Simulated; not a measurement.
# LaHg2H2: one candidate of a structure search, part 2 of 2

Aim: relax a trial structure of LaHg2H2 and see where it ends.

DFT PBE, scalar-relativistic, plane waves, PAW.

### 4 Final relaxation

The end of the coarse run is made exact in the group found at a tolerance of 0.06 Å and reduced to its primitive cell.

The input, input.yaml:

```yaml
crystal:
  lattice:
    - [4.679879283, 0.0, 0.0]
    - [0.0, 4.679879283, 0.0]
    - [0.0, 0.0, 6.4855223731]
  atoms:
    - { symbol: La, position: [0.5, 0.5, 0.5] }
    - { symbol: Hg, position: [0.0, 0.0, 0.5] }
    - { symbol: Hg, position: [0.5, 0.5, 0.0] }
    - { symbol: H, position: [0.0, 0.5, 0.5] }
    - { symbol: H, position: [0.5, 0.0, 0.5] }
basis:
  ecutwfc: 420
kpoints:
  mp_grid: { grid: [8, 8, 6] }
hamiltonian:
  xc: pbe
scf:
  occupations: { method: gaussian, width: 0.1 }
output:
  forces: true
  stress: true
  eigenvalues: true
  write_density: true
  write_potential: true
  elf: true
  volumetric_format: npy
relax:
  adjacent_minimum: "off"
  f_tol: 0.01
  max_steps: 80
  cell: { stress_tol: 0.05 }
```

Launch:

```
$ dft run input.yaml --threads 1 --pin off --max-ram 2048MiB --backend cpu --events-out ev --progress --plain --runs-dir out
```

What it wrote:

```text
Warning: RAYON_NUM_THREADS=1 ignored (pool sized by the plan → 1); use --threads N
Engine: dft, aarch64-unknown-linux-gnu
Pseudopotentials: kind: paw
Pseudopotential: La, paw, valence charge 11, recommended cutoff 420 eV (normal), La.paw
Pseudopotential: Hg, paw, valence charge 20, recommended cutoff 420 eV (normal), Hg.paw
Pseudopotential: H, paw, valence charge 1, recommended cutoff 420 eV (normal), H.paw
Functional definition: PBE
  parameter kappa = 0.804
  parameter beta = 0.06672455060314922
  exchange = pbe_x(kappa = kappa, mu = beta*pi^2/3)
  correlation = pbe_c(beta = beta)
Crystal: 5 atoms, lattice volume = 142.041 Å³
Basis set: ecut = 420 eV, 2765 PW (Γ), exchange–correlation on 64×64×90 points (8 copies of the dense FFT grid, shifted against one another)
Bands: 32, of which v1, the nominal top of the filled ones, is band 27 counted from 1 (26 counted from 0)
Symmetry: 16 space group operations
Space group: P4/mmm (ITA 123), of the structure as read, at distance tolerance 5.2e-5 Å
k-points: 60 of 384
Non-local potential: La, projectors of the file, l = 0: 3, l = 1: 2, l = 2: 2, l = 3: 3
Non-local potential: Hg, projectors of the file, l = 0: 3, l = 1: 2, l = 2: 2, l = 3: 1
Non-local potential: H, projectors of the file, l = 0: 2, l = 1: 1
PAW form: soft (Blöchl's): semilocal exchange-correlation on the pseudo side does not see the compensation charge
PAW one-centre angular grid: La, 590 points (default); XC on 64 Gauss nodes
PAW one-centre angular grid: Hg, 590 points (default); XC on 64 Gauss nodes
PAW one-centre angular grid: H, 110 points (default); XC on 64 Gauss nodes
Initial density: superposition of atomic densities (neutral atoms: chi_scale 0, normalization atom), corrected by the library's trained network
Initial wavefunctions: pseudopotential atomic-orbital guess
Functional: x = pbe(κ = 0.804, μ = 0.2195149727645171), c = pbe(β = 0.06672455060314922)
SCF iter   1: F=—  HF=-33908.647184 eV  |F-HF|=—  |Δ(HF+E_count)|=         —  Δρ=4.03e-3  dr2=3.21e-2  ethr=1.77e-3  ⟨swp⟩=6.1  Hψ=6838  notcnv=0
preconditioner: auto → LDOS  [metal: Δε(μ)=0.010 eV  Ē_g=8.903 eV  σ=0.100 eV  W_gap=0.06  n_scr=28 (ndim 8)  ℏωp=18.4 eV  f_vac=0.180  D(μ)=3.80/eV (n_scr^D=28)  β→1.0]
SCF iter   2: F=—  HF=-33908.649278 eV  |F-HF|=—  |Δ(HF+E_count)|=   2.09e-3  Δρ=2.71e-3  dr2=1.18e-2  ethr=6.06e-5  ⟨swp⟩=2.2  Hψ=3898  notcnv=0  defer=5
SCF iter   3: F=—  HF=-33908.647741 eV  |F-HF|=—  |Δ(HF+E_count)|=   1.54e-3  Δρ=1.71e-3  dr2=5.30e-3  ethr=2.23e-5  ⟨swp⟩=2.0  Hψ=3456  notcnv=0  defer=25
SCF iter   4: F=—  HF=-33908.646550 eV  |F-HF|=—  |Δ(HF+E_count)|=   1.19e-3  Δρ=5.35e-4  dr2=7.17e-4  ethr=1.00e-5  ⟨swp⟩=2.0  Hψ=2650  notcnv=0  defer=24
SCF iter   5: F=—  HF=-33908.646424 eV  |F-HF|=—  |Δ(HF+E_count)|=   1.26e-4  Δρ=1.96e-4  dr2=5.94e-5  ethr=1.35e-6  ⟨swp⟩=2.0  Hψ=3077  notcnv=0  defer=17
SCF iter   6: F=—  HF=-33908.646428 eV  |F-HF|=—  |Δ(HF+E_count)|=   4.39e-6  Δρ=4.48e-5  dr2=3.70e-6  ethr=1.12e-7  ⟨swp⟩=2.0  Hψ=3500  notcnv=0  defer=8
SCF iter   7: F=—  HF=-33908.646430 eV  |F-HF|=—  |Δ(HF+E_count)|=   2.05e-6  Δρ=1.73e-5  dr2=8.67e-7  ethr=6.99e-9  ⟨swp⟩=2.0  Hψ=3286  notcnv=0  defer=8
SCF iter   8: F=-33908.646430 eV  HF=-33908.646430 eV  |F-HF|=9.21e-9  |Δ(HF+E_count)|=   8.24e-8  Δρ=5.97e-6  dr2=6.79e-8  ethr=1.89e-10  ⟨swp⟩=12.0  Hψ=16856  notcnv=0
SCF 1 converged in 8 iterations: F = -33908.646430 eV  dr2 = 6.79e-8
relax step   1: F+E_penalty+E_count = -33908.64643035 eV  Δ(F+E_penalty+E_count) = +0.000e0 eV  max|allowed force component| = 7.046e-29 eV/Å  Δτ_max = 0.0000 Å  P = -0.151 GPa  Ω = 142.041 Å³  (8 SCF iters, dr2 threshold 1.00e-7 eV, accepted)
Crystal: 5 atoms, lattice volume = 140.489 Å³
Basis set: ecut = 420 eV, 2757 PW (Γ), exchange–correlation on 64×64×90 points (8 copies of the dense FFT grid, shifted against one another)
Initial density: handed on by an earlier stage of this run
Initial wavefunctions: those handed on with the density
iter 1 solved again at ethr=5.64e-6 eV; its pass at ethr=3.10e-3 eV (dr2=2.99e-3 eV) is discarded
SCF iter   1: F=—  HF=-33908.648802 eV  |F-HF|=—  |Δ(HF+E_count)|=         —  Δρ=1.00e-3  dr2=2.87e-3  ethr=5.64e-6  ⟨swp⟩=2.0  Hψ=11389  notcnv=0
preconditioner: auto → LDOS  [metal: Δε(μ)=0.013 eV  Ē_g=8.953 eV  σ=0.100 eV  W_gap=0.07  n_scr=28 (ndim 8)  ℏωp=18.5 eV  f_vac=0.188  D(μ)=3.86/eV (n_scr^D=28)  β→1.0]
SCF iter   2: F=—  HF=-33908.648089 eV  |F-HF|=—  |Δ(HF+E_count)|=   7.13e-4  Δρ=6.97e-4  dr2=6.30e-4  ethr=5.41e-6  ⟨swp⟩=2.0  Hψ=2808  notcnv=0
SCF iter   3: F=—  HF=-33908.648012 eV  |F-HF|=—  |Δ(HF+E_count)|=   7.71e-5  Δρ=3.90e-4  dr2=2.80e-4  ethr=1.19e-6  ⟨swp⟩=2.0  Hψ=3495  notcnv=0
SCF iter   4: F=—  HF=-33908.647936 eV  |F-HF|=—  |Δ(HF+E_count)|=   7.58e-5  Δρ=1.06e-4  dr2=2.91e-5  ethr=5.28e-7  ⟨swp⟩=2.0  Hψ=2785  notcnv=0
SCF iter   5: F=—  HF=-33908.647953 eV  |F-HF|=—  |Δ(HF+E_count)|=   1.73e-5  Δρ=4.41e-5  dr2=4.10e-6  ethr=5.50e-8  ⟨swp⟩=2.0  Hψ=2803  notcnv=0
SCF iter   6: F=—  HF=-33908.647953 eV  |F-HF|=—  |Δ(HF+E_count)|=   2.26e-7  Δρ=1.79e-5  dr2=5.58e-7  ethr=7.74e-9  ⟨swp⟩=2.0  Hψ=3413  notcnv=0
SCF iter   7: F=-33908.647953 eV  HF=-33908.647953 eV  |F-HF|=5.63e-8  |Δ(HF+E_count)|=   5.35e-8  Δρ=6.14e-6  dr2=8.83e-8  ethr=4.79e-10  ⟨swp⟩=11.2  Hψ=14861  notcnv=0
SCF 2 converged in 7 iterations: F = -33908.647953 eV  dr2 = 8.83e-8
relax step   2: F+E_penalty+E_count = -33908.64795301 eV  Δ(F+E_penalty+E_count) = -1.523e-3 eV  max|allowed force component| = 1.042e-29 eV/Å  Δτ_max = 0.0000 Å  P = +0.152 GPa  Ω = 140.489 Å³  energy of the carried Pulay correction = +4.084e-4 eV  (7 SCF iters, dr2 threshold 2.54e-7 eV, accepted)
Crystal: 5 atoms, lattice volume = 141.182 Å³
iter 1 solved again at ethr=6.75e-7 eV; its pass at ethr=3.10e-3 eV (dr2=3.58e-4 eV) is discarded
SCF iter   1: F=—  HF=-33908.648323 eV  |F-HF|=—  |Δ(HF+E_count)|=         —  Δρ=3.89e-4  dr2=4.94e-4  ethr=6.75e-7  ⟨swp⟩=2.6  Hψ=10307  notcnv=0
preconditioner: auto → LDOS  [metal: Δε(μ)=0.026 eV  Ē_g=8.981 eV  σ=0.100 eV  W_gap=0.15  n_scr=28 (ndim 8)  ℏωp=18.5 eV  f_vac=0.189  D(μ)=3.83/eV (n_scr^D=28)  β→1.0]
SCF iter   2: F=—  HF=-33908.648202 eV  |F-HF|=—  |Δ(HF+E_count)|=   1.20e-4  Δρ=3.00e-4  dr2=1.26e-4  ethr=6.75e-7  ⟨swp⟩=2.0  Hψ=3339  notcnv=0
SCF iter   3: F=—  HF=-33908.648180 eV  |F-HF|=—  |Δ(HF+E_count)|=   2.19e-5  Δρ=1.70e-4  dr2=5.77e-5  ethr=2.37e-7  ⟨swp⟩=2.0  Hψ=3435  notcnv=0
SCF iter   4: F=—  HF=-33908.648182 eV  |F-HF|=—  |Δ(HF+E_count)|=   1.87e-6  Δρ=5.27e-5  dr2=6.92e-6  ethr=1.09e-7  ⟨swp⟩=2.0  Hψ=2736  notcnv=0
SCF iter   5: F=—  HF=-33908.648181 eV  |F-HF|=—  |Δ(HF+E_count)|=   1.38e-6  Δρ=1.90e-5  dr2=8.14e-7  ethr=1.31e-8  ⟨swp⟩=2.0  Hψ=2977  notcnv=0
SCF iter   6: F=-33908.648181 eV  HF=-33908.648181 eV  |F-HF|=1.71e-8  |Δ(HF+E_count)|=   5.24e-9  Δρ=6.51e-6  dr2=7.66e-8  ethr=1.63e-10  ⟨swp⟩=8.6  Hψ=16063  notcnv=0
SCF 3 converged in 6 iterations: F = -33908.648181 eV  dr2 = 7.66e-8
relax step   3: F+E_penalty+E_count = -33908.64818074 eV  Δ(F+E_penalty+E_count) = -2.277e-4 eV  max|allowed force component| = 1.059e-29 eV/Å  Δτ_max = 0.0000 Å  P = +0.031 GPa  Ω = 141.182 Å³  energy of the carried Pulay correction = +2.217e-4 eV  (6 SCF iters, dr2 threshold 8.63e-8 eV, accepted)
Crystal: 5 atoms, lattice volume = 141.491 Å³
iter 1 solved again at ethr=1.47e-7 eV; its pass at ethr=3.10e-3 eV (dr2=7.77e-5 eV) is discarded
SCF iter   1: F=—  HF=-33908.648175 eV  |F-HF|=—  |Δ(HF+E_count)|=         —  Δρ=1.49e-4  dr2=8.92e-5  ethr=1.47e-7  ⟨swp⟩=3.2  Hψ=11251  notcnv=0
preconditioner: auto → LDOS  [metal: Δε(μ)=0.019 eV  Ē_g=8.971 eV  σ=0.100 eV  W_gap=0.11  n_scr=28 (ndim 8)  ℏωp=18.5 eV  f_vac=0.189  D(μ)=3.83/eV (n_scr^D=28)  β→1.0]
SCF iter   2: F=—  HF=-33908.648179 eV  |F-HF|=—  |Δ(HF+E_count)|=   3.32e-6  Δρ=1.55e-4  dr2=4.17e-5  ethr=1.47e-7  ⟨swp⟩=2.0  Hψ=3397  notcnv=0
SCF iter   3: F=—  HF=-33908.648166 eV  |F-HF|=—  |Δ(HF+E_count)|=   1.29e-5  Δρ=6.81e-5  dr2=1.35e-5  ethr=7.86e-8  ⟨swp⟩=2.0  Hψ=3360  notcnv=0
SCF iter   4: F=—  HF=-33908.648159 eV  |F-HF|=—  |Δ(HF+E_count)|=   6.47e-6  Δρ=2.86e-5  dr2=3.04e-6  ethr=2.54e-8  ⟨swp⟩=2.0  Hψ=2660  notcnv=0
SCF iter   5: F=—  HF=-33908.648158 eV  |F-HF|=—  |Δ(HF+E_count)|=   7.76e-7  Δρ=8.82e-6  dr2=2.55e-7  ethr=5.74e-9  ⟨swp⟩=2.0  Hψ=2916  notcnv=0
SCF iter   6: F=-33908.648158 eV  HF=-33908.648158 eV  |F-HF|=2.47e-10  |Δ(HF+E_count)|=   4.87e-8  Δρ=2.48e-6  dr2=1.19e-8  ethr=2.57e-11  ⟨swp⟩=7.8  Hψ=15110  notcnv=0
SCF 4 converged in 6 iterations: F = -33908.648158 eV  dr2 = 1.19e-8
relax step   4: F+E_penalty+E_count = -33908.64815834 eV  Δ(F+E_penalty+E_count) = +2.240e-5 eV  max|allowed force component| = 1.326e-28 eV/Å  Δτ_max = 0.0000 Å  P = +0.000 GPa  Ω = 141.491 Å³  energy of the carried Pulay correction = +1.338e-4 eV  (6 SCF iters, dr2 threshold 1.36e-8 eV, accepted)
Initial wavefunctions: pseudopotential atomic-orbital guess (no wavefunctions were taken with the density)
iter 1 solved again at ethr=1.01e-7 eV; its pass at ethr=3.10e-3 eV (dr2=5.36e-5 eV) is discarded
SCF iter   1: F=—  HF=-33908.648010 eV  |F-HF|=—  |Δ(HF+E_count)|=         —  Δρ=1.74e-5  dr2=5.26e-8  ethr=1.01e-7  ⟨swp⟩=4.7  Hψ=13362  notcnv=0
preconditioner: auto → LDOS  [metal: Δε(μ)=0.018 eV  Ē_g=8.965 eV  σ=0.100 eV  W_gap=0.10  n_scr=28 (ndim 8)  ℏωp=18.5 eV  f_vac=0.189  D(μ)=3.82/eV (n_scr^D=28)  β→1.0]
SCF iter   2: F=—  HF=-33908.648031 eV  |F-HF|=—  |Δ(HF+E_count)|=   2.12e-5  Δρ=2.98e-6  dr2=8.83e-9  ethr=9.92e-11  ⟨swp⟩=3.1  Hψ=4933  notcnv=0
SCF iter   3: F=—  HF=-33908.648031 eV  |F-HF|=—  |Δ(HF+E_count)|=  1.67e-10  Δρ=1.95e-6  dr2=5.92e-9  ethr=1.67e-11  ⟨swp⟩=2.0  Hψ=3421  notcnv=0
SCF iter   4: F=—  HF=-33908.648031 eV  |F-HF|=—  |Δ(HF+E_count)|=  9.97e-10  Δρ=7.54e-7  dr2=9.76e-10  ethr=1.12e-11  ⟨swp⟩=2.0  Hψ=2558  notcnv=0
SCF iter   5: F=—  HF=-33908.648031 eV  |F-HF|=—  |Δ(HF+E_count)|=  1.60e-10  Δρ=3.02e-7  dr2=1.64e-10  ethr=1.84e-12  ⟨swp⟩=2.0  Hψ=2771  notcnv=0
SCF iter   6: F=-33908.648031 eV  HF=-33908.648031 eV  |F-HF|=7.28e-12  |Δ(HF+E_count)|=  1.96e-10  Δρ=8.71e-8  dr2=1.42e-11  ethr=1.00e-12  ⟨swp⟩=6.9  Hψ=10509  notcnv=0
SCF 5 converged in 6 iterations: F = -33908.648031 eV  dr2 = 1.42e-11
relax step   5: F+E_penalty+E_count = -33908.64803123 eV  Δ(F+E_penalty+E_count) = +1.271e-4 eV  max|allowed force component| = 1.296e-28 eV/Å  Δτ_max = 0.0000 Å  P = +0.000 GPa  Ω = 141.491 Å³  stress off target by 4.36e-3 GPa  SCF on the basis re-selected at this cell (its energy is not comparable with the rows above)  (6 SCF iters)
basis re-selected at this cell: Δ(F+E_penalty+E_count) = +1.271e-4 eV, ΔP = -0.000 GPa vs the last step (what re-selecting the basis moved, of the pressure what is left beyond the Pulay correction that the steps carried, after the strain that the cell walked since its last selection, with what the two solves' SCF thresholds leave and, on support functions, any second-order correction that the steps lacked; it is no measure of the basis error at this ecutwfc). This SCF's stress stands 4.36e-3 GPa from its target on what of the cell is left free (relax.cell.stress_tol is 5.00e-2 GPa) and its largest allowed force component is 1.30e-28 eV/Å (relax.f_tol is 1.00e-2 eV/Å): within both
SCF converged after 6 iterations
Free energy (F): -33908.648031 eV
Harris-Foulkes:  -33908.648031 eV  (|F-HF|=7.28e-12)
Internal energy: -33908.628911 eV  (E = F + TS)
E sigma→0 (E₀):  -33908.638471 eV
Entropy (-TS):   -0.019120 eV (-3.824 meV/atom)
Fermi energy:    6.809789 eV
--- Per-component energies (eV) ---
  E_band       = -1197.696623
  E_kinetic    = 1426.924154
  E_local      = -8042.264588  (includes V_loc(G=0)·N_el)
  E_nonlocal   = 243.368776
  E_hartree    = 3410.160790
  E_xc         = -596.892160
  E_vxc        = -693.377107  (∫ρ·V_xc dr)
  E_paw        = -25308.487518  (= ΣΔE_a)
  E_vpaw       = -952.668848  (= ΣTr[D̂ρ^β])
  E_aug_tail   = -0.000423  (compensation charges beyond the density's cutoff)
  E_ewald      = -5041.437942
  E_smearing   = -0.019120  (= −TS)
  E_closure    = -0.000000  (closes the sum)
  Σ components = -33908.648031   (vs F -33908.648031, Δ=0.00e0)
--- Forces (eV/Å), atoms counted from 1 ---
  atom   1  La     0.00000000    -0.00000000    -0.00000000
  atom   2  Hg     0.00000000     0.00000000     0.00000000
  atom   3  Hg     0.00000000    -0.00000000    -0.00000000
  atom   4  H      0.00000000     0.00000000     0.00000000
  atom   5  H      0.00000000    -0.00000000    -0.00000000
  max |Σ_I F_I| component: 2.36e-28 eV/Å
--- Stress (GPa, compression-positive) ---
       -0.001673      -0.000000       0.000000
       -0.000000      -0.001673      -0.000000
        0.000000      -0.000000       0.004362
  P = ⅓ Tr σ = 0.0003 GPa (0.003 kbar)
--- Band table (eV; the first three rows and the last of 60) ---
  k-point 0: bands = ["-108.2647", "-108.2315", "-56.7593", "-56.7081", "-56.7081", "-56.6914", "-56.6300", "-56.6300", "-26.2424", "-10.1046", "-9.9073", "-9.9073", "-1.0812", "-0.9846", "-0.4283", "-0.4226", "-0.1973", "-0.1973", "-0.0360", "-0.0360", "-0.0034", "0.0802", "0.5342", "2.3948", "3.8831", "7.1467", "8.2234", "8.2234", "8.2827", "8.4240", "8.4240", "8.4391"]
  k-point 1: bands = ["-108.2647", "-108.2315", "-56.7593", "-56.7081", "-56.7081", "-56.6914", "-56.6300", "-56.6300", "-26.2423", "-10.1137", "-9.9075", "-9.9075", "-1.0804", "-0.9824", "-0.4278", "-0.3689", "-0.1848", "-0.1848", "-0.0440", "-0.0440", "-0.0042", "0.0797", "0.5623", "2.4138", "3.8823", "7.0192", "8.1688", "8.2251", "8.2251", "8.4279", "8.4279", "8.4387"]
  k-point 2: bands = ["-108.2647", "-108.2315", "-56.7593", "-56.7081", "-56.7081", "-56.6914", "-56.6300", "-56.6300", "-26.2420", "-10.1316", "-9.9079", "-9.9079", "-1.0787", "-0.9781", "-0.4269", "-0.2644", "-0.1534", "-0.1534", "-0.0664", "-0.0664", "-0.0058", "0.0788", "0.6221", "2.4744", "3.8807", "6.6688", "7.9960", "8.2290", "8.2290", "8.4379", "8.4460", "8.4460"]
  k-point 59: bands = ["-108.2647", "-108.2315", "-56.7593", "-56.7081", "-56.7081", "-56.6914", "-56.6301", "-56.6301", "-26.2274", "-10.1199", "-10.1176", "-10.1176", "-0.3802", "-0.1857", "-0.1708", "-0.1552", "-0.1552", "-0.1457", "-0.1457", "-0.1391", "0.0220", "0.1098", "2.2485", "3.5553", "3.5787", "3.5787", "6.9516", "7.0235", "7.0235", "8.1525", "8.5131", "8.5131"]
--- Relaxed structure (4 steps of the walk, 4 accepted, 1 SCFs on fresh bases) ---
  F+E_penalty+E_count = -33908.64803123 eV   max|allowed force component| = 1.296e-28 eV/Å   (the final SCF, on the basis selected at the relaxed cell)
  cell:  # Å, volume = 141.4910 Å³
    - [4.659978365159363, 1.7814255496555908e-34, 0.0]
    - [1.7814255496555908e-34, 4.659978365159363, 0.0]
    - [0.0, 0.0, 6.5156976213402205]
  atoms:
    - { symbol: La, position: [0.49999999999999994, 0.49999999999999994, 0.5] }
    - { symbol: Hg, position: [1.9652361192825185e-36, 5.546065121901586e-37, 0.5] }
    - { symbol: Hg, position: [0.49999999999999994, 0.49999999999999994, 0.0] }
    - { symbol: H, position: [-8.745099786418733e-36, 0.49999999999999994, 0.5] }
    - { symbol: H, position: [0.49999999999999994, -8.841553092886654e-38, 0.5] }
```

It took 91 s on 1 thread of Arm Neoverse V1, shared host; peak memory 0.52 GiB.

Relaxation path:

```csv
step,E - E(step 1) (eV/cell),largest force component (eV/Å),pressure (GPa),volume (Å³)
1,0.0000,0.0000,-0.15,142.04
2,-0.0015,0.0000,0.15,140.49
3,-0.0018,0.0000,0.03,141.18
4,-0.0017,0.0000,0.00,141.49
5,-0.0016,0.0000,0.00,141.49
```

Step 1 is the start. Step 5 repeats the geometry before it on a plane-wave basis chosen anew for that cell, so its energy need not be comparable with the rows above.

|  | before | after | change |
| --- | --- | --- | --- |
| a (Å) | 4.680 | 4.660 | -0.4 % |
| b (Å) | 4.680 | 4.660 | -0.4 % |
| c (Å) | 6.486 | 6.516 | +0.5 % |
| volume (Å³/atom) | 28.41 | 28.30 | -0.4 % |
| shortest distance (Å) | 2.340 | 2.330 | -0.4 % |
| space group (0.01 Å) | P4/mmm | P4/mmm | same |

Forces and stress were held to the start's 16 operations: a distortion of lower symmetry was not tested.

Density in a lattice plane of the grid's cell (edges 4.66 and 4.66 Å, at 0.500 of the third edge), which holds La and Hg and H.

Ten even steps from ' ' (0.15 e/Å³) to '@' (16.95 e/Å³):
```
%%##++::..                              ..::++##
++==--..                                  ..--==
::::..                                      ..::
                                                
                                                
                                                
                                                
                                                
                                                
                                                
                                                
                                                
                                                
                                                
                                                
                                                
::::..                                      ..::
++==--..                                  ..--==
%%##++::..                              ..::++##
@@%%**--..                              ..--**%%
```
Columns run along the first of these edges and rows up along the second, over one cell in 24 and 20 even steps from the bottom left corner. Atoms in the plane (fractional): La at (0.50, 0.50), Hg at (0.00, 0.00), H at (1.00, 0.50), H at (0.50, 1.00).

ELF in the same plane.

Ten even steps from '0' (0.02) to '9' (1.00):
```
665443224799999742234456
554433223689998632233445
444332222345554322223344
333322111112221111122333
222221101234443210112222
222211114677777641111222
555321147888788874112355
998621368875457886312689
999731478751015787413799
999842478730003787424899
999731478751015787413799
998621368875457886312689
555321147888788874112355
222211114677777641111222
222221101234443210112222
333322111112221111122333
444332222345554322223344
554433223689998632233445
665443224799999742234456
765543224899999842234556
```
Columns run along the first of these edges and rows up along the second, over one cell in 24 and 20 even steps from the bottom left corner. Atoms in the plane (fractional): La at (0.50, 0.50), Hg at (0.00, 0.00), H at (1.00, 0.50), H at (0.50, 1.00).

Both are smooth fields of the valence electrons: close to the nuclei they are not physical.

The highest ELF values outside the cores: 1.00 at H.

### 5 Outcome

This closing draws on all 2 parts. Changes of volume or cell count from the first structure of part 1.

| quantity | value |
| --- | --- |
| symmetry at the end (tolerance 0.05 Å) | space group P4/mmm (No. 123) |
| conventional cell | a = 4.660 Å, b = 4.660 Å, c = 6.516 Å, α = 90.00°, β = 90.00°, γ = 90.00° |
| volume | 28.30 Å³/atom |
| energy over the elements (uncorrected; H, N, O, F and Cl as molecules) | +0.02 eV/atom |
| gap on the mesh | none (metal) |

In words: The space group P4/mmm (No. 123) is kept, and the volume per atom grows by 42.1 % from the first guess. The formation energy of this structure is too near zero to say whether it is bound against the elements. No finished test with a distortion of lower symmetry is shown, so the end may be a saddle point. The runs treat Hg, La without spin-orbit coupling.
